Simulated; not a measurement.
**YbBi2BrF4 (element-swapped structure): how the settings move a single-point run**

Question: which choices in the input matter for YbBi2BrF4 (element-swapped structure)?

Computed with an electronic-structure code (reference: DFT PBE+U, plane waves, PAW, scalar-relativistic, no spin polarisation, unless a step's input says otherwise).

## (1) The system as given

The structure is tetragonal, space group P4/mmm (No. 123). The conventional cell has a = 3.977 Å, b = 3.977 Å, c = 9.434 Å, α = 90.00°, β = 90.00°, γ = 90.00°. Br (site symmetry 4/mmm) is surrounded by 8 Bi at 3.55 Å. Bi (site symmetry 4mm) is surrounded by 4 F at 2.30 Å. F (site symmetry 2mm) has 2 Bi at 2.30 Å and 2 Yb at 2.44 Å as nearest neighbours. Yb (site symmetry 4/mmm) is surrounded by 8 F at 2.44 Å.

As a file:

```xyz
8
Lattice="3.9769 0.0000 0.0000 0.0000 3.9769 0.0000 0.0000 0.0000 9.4336" Properties=species:S:1:pos:R:3 pbc="T T T"
Br    0.0000    0.0000    4.7168
Bi    1.9884    1.9884    6.8799
Bi    1.9884    1.9884    2.5537
F     1.9884    0.0000    8.0280
F     0.0000    1.9884    8.0280
F     1.9884    0.0000    1.4056
F     0.0000    1.9884    1.4056
Yb    0.0000    0.0000    0.0000
```

## (2) Baseline

input.yaml

```yaml
crystal:
  lattice:
    - [3.976898, 0.0, 0.0]
    - [0.0, 3.976898, 0.0]
    - [0.0, 0.0, 9.433624]
  atoms:
    - { symbol: Br, position: [0.0, 0.0, 0.5] }
    - { symbol: Bi, position: [0.5, 0.5, 0.7293] }
    - { symbol: Bi, position: [0.5, 0.5, 0.2707] }
    - { symbol: F, position: [0.5, 0.0, 0.851] }
    - { symbol: F, position: [0.0, 0.5, 0.851] }
    - { symbol: F, position: [0.5, 0.0, 0.149] }
    - { symbol: F, position: [0.0, 0.5, 0.149] }
    - { symbol: Yb, position: [0.0, 0.0, 0.0] }
  symmetry: { tolerance: 0.0003 }
kpoints:
  mp_grid: { grid: [5, 5, 2], shift: [0, 0, 0] }
magnetization:
  spin_polarized: false
scf:
  occupations: { method: fermi_dirac }
hamiltonian:
  pseudopotentials: { kind: paw }
  xc: pbe
  hubbard:
    projectors: all-electron-ortho-atomic
    sites: [{ species: Yb, l: f, u_eff: 5.51 }]
basis:
  ecutwfc: 420
output:
  forces: true
  stress: true
  eigenvalues: true
```

Command:

```console
$ dft run input.yaml --threads 1 --pin off --max-ram 2560MiB --backend cpu --events-out ev --progress --plain --runs-dir out
```

Log (excerpt; [...] marks lines left out):

```text
Warning: RAYON_NUM_THREADS=1 ignored (pool sized by the plan → 1); use --threads N
Br: projections on atomic orbitals take those of the free atom [Ar 3d10] 4s2 4p5, of charge +0.00 (hamiltonian.pseudopotentials.projection_atoms); the dataset's partial waves leave at most 2.8e-6 of an orbital's norm unspanned inside its sphere
Bi: projections on atomic orbitals take those of the free atom [Xe 4f14] 5d10 6s2 6p3, of charge +0.00 (hamiltonian.pseudopotentials.projection_atoms); the dataset's partial waves leave at most 4.7e-5 of an orbital's norm unspanned inside its sphere
F: projections on atomic orbitals take those of the free atom [He] 2s2 2p5, of charge +0.00 (hamiltonian.pseudopotentials.projection_atoms); the dataset's partial waves leave at most 1.6e-8 of an orbital's norm unspanned inside its sphere
Yb: projections on atomic orbitals take those of the free atom [Kr 4d10] 4f14 5s2 5p6 5d0 6s2, of charge +0.00 (hamiltonian.pseudopotentials.projection_atoms); the dataset's partial waves leave at most 1.5e-4 of an orbital's norm unspanned inside its sphere
[...]
Pseudopotentials: kind: paw
Pseudopotential: Br, paw, valence charge 7, recommended cutoff 420 eV (normal), Br.paw
Pseudopotential: Bi, paw, valence charge 15, recommended cutoff 420 eV (normal), Bi.paw
Pseudopotential: F, paw, valence charge 7, recommended cutoff 420 eV (normal), F.paw
[...]
Basis set: ecut = 420 eV, 2943 PW (Γ), exchange–correlation on 54×54×128 points (8 copies of the dense FFT grid, shifted against one another)
Bands: 54, of which v1, the nominal top of the filled ones, is band 45 counted from 1 (44 counted from 0)
Symmetry: 16 space group operations
Space group: P4/mmm (ITA 123), of the structure as read, at distance tolerance 1.6e-3 Å
k-points: 12 of 50
[...]
SCF iter   1: F=—  HF=-44611.700349 eV  |F-HF|=—  |Δ(HF+E_count)|=         —  Δρ=1.03e-1  dr2=2.66e1  ethr=3.10e-3  ⟨swp⟩=7.5  Hψ=2688  notcnv=0  defer=4
[...]
SCF iter  17: F=-44606.798533 eV  HF=-44606.798533 eV  |F-HF|=9.04e-9  |Δ(HF+E_count)|=   2.63e-8  Δρ=2.18e-6  dr2=8.69e-9  ethr=1.12e-10  ⟨swp⟩=12.2  Hψ=3677  notcnv=0
[...]
SCF converged after 17 iterations
Free energy (F): -44606.798533 eV
[...]
E sigma→0 (E₀):  -44606.732623 eV
Entropy (-TS):   -0.131818 eV (-16.477 meV/atom)
Fermi energy:    11.033336 eV
[...]
--- Forces (eV/Å), atoms counted from 1 ---
  atom   1  Br    -0.00000000     0.00000000     0.00000000
  atom   2  Bi     0.00000000     0.00000000    -3.77843342
  atom   3  Bi    -0.00000000     0.00000000     3.77843342
  atom   4  F     -0.00000000     0.00000000     1.29378286
  atom   5  F     -0.00000000     0.00000000     1.29378286
  atom   6  F      0.00000000     0.00000000    -1.29378286
  atom   7  F      0.00000000     0.00000000    -1.29378286
  atom   8  Yb    -0.00000000     0.00000000     0.00000000
[...]
--- Stress (GPa, compression-positive) ---
       15.110635      -0.000000       0.000000
       -0.000000      15.110635       0.000000
        0.000000       0.000000       8.355341
  P = ⅓ Tr σ = 12.8589 GPa (128.589 kbar)
--- Band table (eV; the first three rows and the last of 12) ---
[...]
Occupation matrices written to <dir>
```

Wall time 13 s (1 thread of Arm Neoverse V2, shared host); peak memory 0.51 GiB.

## (3) Changed: mp_grid.grid [8, 8, 3]

Changes to input.yaml since step 2:

```diff
@@ -16,3 +16,3 @@
 kpoints:
-  mp_grid: { grid: [5, 5, 2], shift: [0, 0, 0] }
+  mp_grid: { grid: [8, 8, 3], shift: [0, 0, 0] }
 magnetization:
@@ -33 +33,5 @@
   eigenvalues: true
+  write_density: true
+  write_potential: true
+  elf: true
+  volumetric_format: npy
```

Command:

```console
$ dft run input.yaml --threads 1 --pin off --max-ram 2560MiB --backend cpu --events-out ev --progress --plain --runs-dir out
```

Log (excerpt; [...] marks lines left out):

```text
Warning: RAYON_NUM_THREADS=1 ignored (pool sized by the plan → 1); use --threads N
Br: projections on atomic orbitals take those of the free atom [Ar 3d10] 4s2 4p5, of charge +0.00 (hamiltonian.pseudopotentials.projection_atoms); the dataset's partial waves leave at most 2.8e-6 of an orbital's norm unspanned inside its sphere
Bi: projections on atomic orbitals take those of the free atom [Xe 4f14] 5d10 6s2 6p3, of charge +0.00 (hamiltonian.pseudopotentials.projection_atoms); the dataset's partial waves leave at most 4.7e-5 of an orbital's norm unspanned inside its sphere
F: projections on atomic orbitals take those of the free atom [He] 2s2 2p5, of charge +0.00 (hamiltonian.pseudopotentials.projection_atoms); the dataset's partial waves leave at most 1.6e-8 of an orbital's norm unspanned inside its sphere
[...]
SCF converged after 16 iterations
Free energy (F): -44606.781161 eV
[...]
E sigma→0 (E₀):  -44606.715033 eV
Entropy (-TS):   -0.132256 eV (-16.532 meV/atom)
Fermi energy:    11.056336 eV
[...]
--- Forces (eV/Å), atoms counted from 1 ---
  atom   1  Br    -0.00000000     0.00000000     0.00000000
  atom   2  Bi    -0.00000000     0.00000000    -3.71975739
  atom   3  Bi     0.00000000     0.00000000     3.71975739
  atom   4  F      0.00000000     0.00000000     1.26941412
  atom   5  F     -0.00000000     0.00000000     1.26941412
  atom   6  F     -0.00000000     0.00000000    -1.26941412
  atom   7  F      0.00000000     0.00000000    -1.26941412
  atom   8  Yb    -0.00000000     0.00000000     0.00000000
[...]
--- Stress (GPa, compression-positive) ---
       15.206783      -0.000000      -0.000000
       -0.000000      15.206783      -0.000000
       -0.000000      -0.000000       8.265283
  P = ⅓ Tr σ = 12.8929 GPa (128.929 kbar)
--- Band table (eV; the first three rows and the last of 30) ---
[...]
Occupation matrices written to <dir>
```

Wall time 34 s (1 thread of Arm Neoverse V2, shared host); peak memory 0.65 GiB.

Changing the k-point mesh moves the energy by +2.2 meV/atom, and the largest force goes from 3.78 to 3.72 eV/Å. The energy is not variational in the mesh, so the sign tells nothing.

## (4) Changing settings: dr2_threshold 1.0e-05, xc_grid 3

Changes to input.yaml since step 2:

```diff
@@ -21,2 +21,3 @@
   occupations: { method: fermi_dirac }
+  convergence: { dr2_threshold: 1.0e-05 }
 hamiltonian:
@@ -29,2 +30,3 @@
   ecutwfc: 420
+  xc_grid: 3
 output:
```

Command:

```console
$ dft run input.yaml --threads 1 --pin off --max-ram 2560MiB --backend cpu --events-out ev --progress --plain --runs-dir out
```

Log (excerpt; [...] marks lines left out):

```text
Warning: scf.convergence.dr2_threshold = 1e-5 eV is looser than this run's default, which is 1e-7 eV or tighter. The error in the forces grows as the threshold's square root, so leave the key out unless less accurate forces are enough
Warning: output.stress: scf.convergence.dr2_threshold = 1e-5 eV is looser than the 8e-10 eV advised for a printed stress (1e-10 eV for each atom of the cell: 8). What an SCF threshold leaves in a stress goes as its square root, and in the free energy as the threshold itself, and one [...]
Warning: RAYON_NUM_THREADS=1 ignored (pool sized by the plan → 1); use --threads N
Br: projections on atomic orbitals take those of the free atom [Ar 3d10] 4s2 4p5, of charge +0.00 (hamiltonian.pseudopotentials.projection_atoms); the dataset's partial waves leave at most 2.8e-6 of an orbital's norm unspanned inside its sphere
Bi: projections on atomic orbitals take those of the free atom [Xe 4f14] 5d10 6s2 6p3, of charge +0.00 (hamiltonian.pseudopotentials.projection_atoms); the dataset's partial waves leave at most 4.7e-5 of an orbital's norm unspanned inside its sphere
[...]
k-points: 12 of 50
[...]
SCF iter   1: F=—  HF=-44611.700407 eV  |F-HF|=—  |Δ(HF+E_count)|=         —  Δρ=1.03e-1  dr2=2.66e1  ethr=3.10e-3  ⟨swp⟩=7.5  Hψ=2688  notcnv=0  defer=4
[...]
SCF iter  14: F=-44606.798583 eV  HF=-44606.798584 eV  |F-HF|=1.46e-6  |Δ(HF+E_count)|=   7.49e-6  Δρ=5.13e-5  dr2=6.84e-6  ethr=1.12e-8  ⟨swp⟩=11.7  Hψ=4382  notcnv=0
[...]
SCF converged after 14 iterations
Free energy (F): -44606.798583 eV
[...]
E sigma→0 (E₀):  -44606.732676 eV
Entropy (-TS):   -0.131813 eV (-16.477 meV/atom)
Fermi energy:    11.033988 eV
[...]
--- Forces (eV/Å), atoms counted from 1 ---
  atom   1  Br    -0.00000000     0.00000000     0.00000000
  atom   2  Bi    -0.00000000     0.00000000    -3.77786720
  atom   3  Bi     0.00000000     0.00000000     3.77786720
  atom   4  F      0.00000000     0.00000000     1.29385617
  atom   5  F     -0.00000000     0.00000000     1.29385617
  atom   6  F     -0.00000000     0.00000000    -1.29385617
  atom   7  F      0.00000000     0.00000000    -1.29385617
  atom   8  Yb     0.00000000     0.00000000     0.00000000
[...]
--- Stress (GPa, compression-positive) ---
       15.110575      -0.000000      -0.000000
       -0.000000      15.110575      -0.000000
       -0.000000      -0.000000       8.355608
  P = ⅓ Tr σ = 12.8589 GPa (128.589 kbar)
--- Band table (eV; the first three rows and the last of 12) ---
[...]
Occupation matrices written to <dir>
```

It took 12 s on 1 thread of Arm Neoverse V2, shared host; peak memory 0.53 GiB.

Changing the convergence setting and numerical grids hardly moves the energy: 0.0 meV/atom.

## (5) Changed: occupations.method cold, occupations.width 0.01

Changes to input.yaml since step 2:

```diff
@@ -20,3 +20,3 @@
 scf:
-  occupations: { method: fermi_dirac }
+  occupations: { method: cold, width: 0.01 }
 hamiltonian:
```

Command:

```console
$ dft run input.yaml --threads 1 --pin off --max-ram 2560MiB --backend cpu --events-out ev --progress --plain --runs-dir out
```

Log (excerpt; [...] marks lines left out):

```text
Warning: RAYON_NUM_THREADS=1 ignored (pool sized by the plan → 1); use --threads N
Br: projections on atomic orbitals take those of the free atom [Ar 3d10] 4s2 4p5, of charge +0.00 (hamiltonian.pseudopotentials.projection_atoms); the dataset's partial waves leave at most 2.8e-6 of an orbital's norm unspanned inside its sphere
Bi: projections on atomic orbitals take those of the free atom [Xe 4f14] 5d10 6s2 6p3, of charge +0.00 (hamiltonian.pseudopotentials.projection_atoms); the dataset's partial waves leave at most 4.7e-5 of an orbital's norm unspanned inside its sphere
F: projections on atomic orbitals take those of the free atom [He] 2s2 2p5, of charge +0.00 (hamiltonian.pseudopotentials.projection_atoms); the dataset's partial waves leave at most 1.6e-8 of an orbital's norm unspanned inside its sphere
[...]
Step filling:    the computed levels leave a gap of 0.0072 eV = 0.7 smearing widths at the electron count; against every level under it full and every level over it empty, smearing changes F+E_penalty+E_count by -0.225 meV and its σ→0 estimate by -8.94e-4 meV
[...]
--- Forces (eV/Å), atoms counted from 1 ---
  atom   1  Br    -0.00000000     0.00000000     0.00000000
  atom   2  Bi    -0.00000000     0.00000000    -3.92600607
  atom   3  Bi     0.00000000     0.00000000     3.92600607
  atom   4  F      0.00000000     0.00000000     1.36357349
  atom   5  F      0.00000000     0.00000000     1.36357349
  atom   6  F     -0.00000000     0.00000000    -1.36357349
  atom   7  F     -0.00000000     0.00000000    -1.36357349
  atom   8  Yb    -0.00000000     0.00000000     0.00000000
[...]
--- Stress (GPa, compression-positive) ---
       14.796652      -0.000000      -0.000000
       -0.000000      14.796652      -0.000000
       -0.000000      -0.000000       8.516318
  P = ⅓ Tr σ = 12.7032 GPa (127.032 kbar)
--- Band table (eV; the first three rows and the last of 12) ---
[...]
Occupation matrices written to <dir>
```

Run time: 11 s. Hardware: 1 thread of Arm Neoverse V2, shared host; peak memory 0.51 GiB.

Changing the smearing moves the energy by +1.3 meV/atom (σ→0 values), and the largest force goes from 3.78 to 3.93 eV/Å. Cost: 12 SCF cycles against 17.

## (6) Changed: chi_scale 0.3, ecutwfc 44.1 Ry, ecutrho_ratio 4

Changes to input.yaml since step 2:

```diff
@@ -21,2 +21,3 @@
   occupations: { method: fermi_dirac }
+  initial_density: { chi_scale: 0.3 }
 hamiltonian:
@@ -28,3 +29,4 @@
 basis:
-  ecutwfc: 420
+  ecutwfc: "44.1 Ry"
+  ecutrho_ratio: 4
 output:
```

Command:

```console
$ dft run input.yaml --threads 1 --pin off --max-ram 2560MiB --backend cpu --events-out ev --progress --plain --runs-dir out
```

Log (excerpt; [...] marks lines left out):

```text
Warning: RAYON_NUM_THREADS=1 ignored (pool sized by the plan → 1); use --threads N
Br: projections on atomic orbitals take those of the free atom [Ar 3d10] 4s2 4p5, of charge +0.00 (hamiltonian.pseudopotentials.projection_atoms); the dataset's partial waves leave at most 2.8e-6 of an orbital's norm unspanned inside its sphere
Bi: projections on atomic orbitals take those of the free atom [Xe 4f14] 5d10 6s2 6p3, of charge +0.00 (hamiltonian.pseudopotentials.projection_atoms); the dataset's partial waves leave at most 4.7e-5 of an orbital's norm unspanned inside its sphere
F: projections on atomic orbitals take those of the free atom [He] 2s2 2p5, of charge +0.00 (hamiltonian.pseudopotentials.projection_atoms); the dataset's partial waves leave at most 1.6e-8 of an orbital's norm unspanned inside its sphere
[...]
SCF converged after 20 iterations
Free energy (F): -44606.827867 eV
[...]
E sigma→0 (E₀):  -44606.761964 eV
Entropy (-TS):   -0.131805 eV (-16.476 meV/atom)
Fermi energy:    11.033034 eV
[...]
--- Forces (eV/Å), atoms counted from 1 ---
  atom   1  Br    -0.00000000     0.00000000     0.00000000
  atom   2  Bi    -0.00000000     0.00000000    -3.77469176
  atom   3  Bi    -0.00000000     0.00000000     3.77469176
  atom   4  F      0.00000000     0.00000000     1.29260293
  atom   5  F      0.00000000     0.00000000     1.29260293
  atom   6  F      0.00000000     0.00000000    -1.29260293
  atom   7  F     -0.00000000     0.00000000    -1.29260293
  atom   8  Yb     0.00000000     0.00000000     0.00000000
[...]
--- Stress (GPa, compression-positive) ---
       15.096787      -0.000000       0.000000
       -0.000000      15.096787       0.000000
        0.000000       0.000000       8.347214
  P = ⅓ Tr σ = 12.8469 GPa (128.469 kbar)
--- Band table (eV; the first three rows and the last of 12) ---
[...]
Occupation matrices written to <dir>
```

Wall time 43 s (1 thread of Arm Neoverse V2, shared host); peak memory 0.66 GiB.

Changing the start, cutoff and numerical grids moves the energy by -3.7 meV/atom. Cost: 20 SCF cycles against 17, 43 s against 13 s.

## (7) Comparison

```
                                               run     ending        energy change  pressure (GPa)  gap (eV)  force (eV/Å)  cycles  time
                                         reference  converged                    0            12.9      0.00          3.78      17  13 s
                         1: mp_grid.grid [8, 8, 3]  converged        +2.2 meV/atom            12.9      0.00          3.72      16  34 s
               2: dr2_threshold 1.0e-05, xc_grid 3  converged         0.0 meV/atom            12.9      0.00          3.78      14  12 s
3: occupations.method cold, occupations.width 0.01  converged  +1.3 meV/atom (σ→0)            12.7      0.00          3.93      12  11 s
4: chi_scale 0.3, ecutwfc 44.1 Ry, ecutrho_ratio 4  converged        -3.7 meV/atom            12.8      0.00          3.77      20  43 s
```

Times don't compare one to one where runs were asked for different outputs or read a saved state (see the inputs); cycles may leave out searches for a lower state.

Residual by cycle in the longest SCF loop of each run; runs are numbered as in the table. The quantity is the density residual dr2, in eV.

```
cycle  reference    run 1    run 2    run 3    run 4
    1       26.6     26.2     26.6     21.7    1.1e4
    3        145      160      145    0.845    2.7e3
    4       2.86     2.81     2.86    0.423    2.0e3
    6     0.0881   0.0852   0.0881  0.00796     80.7
    8     0.0196   0.0225   0.0196   2.4e-4     32.7
   10     0.0148   0.0181   0.0148   1.4e-6     1.94
   11    0.00255  0.00334  0.00255   3.1e-7     1.26
   13     5.5e-5   7.3e-5   5.5e-5        -    0.209
   15     1.4e-6   7.0e-7        -        -  0.00222
   17     8.7e-9        -        -        -   3.4e-5
   18          -        -        -        -   1.9e-6
   20          -        -        -        -   7.5e-8
```

**Reading.** The structure is not at rest: the sound run finds 13 GPa, so these are no properties of the relaxed crystal. 

Caveats on the reference run: it has no spin polarisation, so a magnetic state may lie lower; its mesh is coarse for a cell with so small a gap or none; the structure is made up and not relaxed.
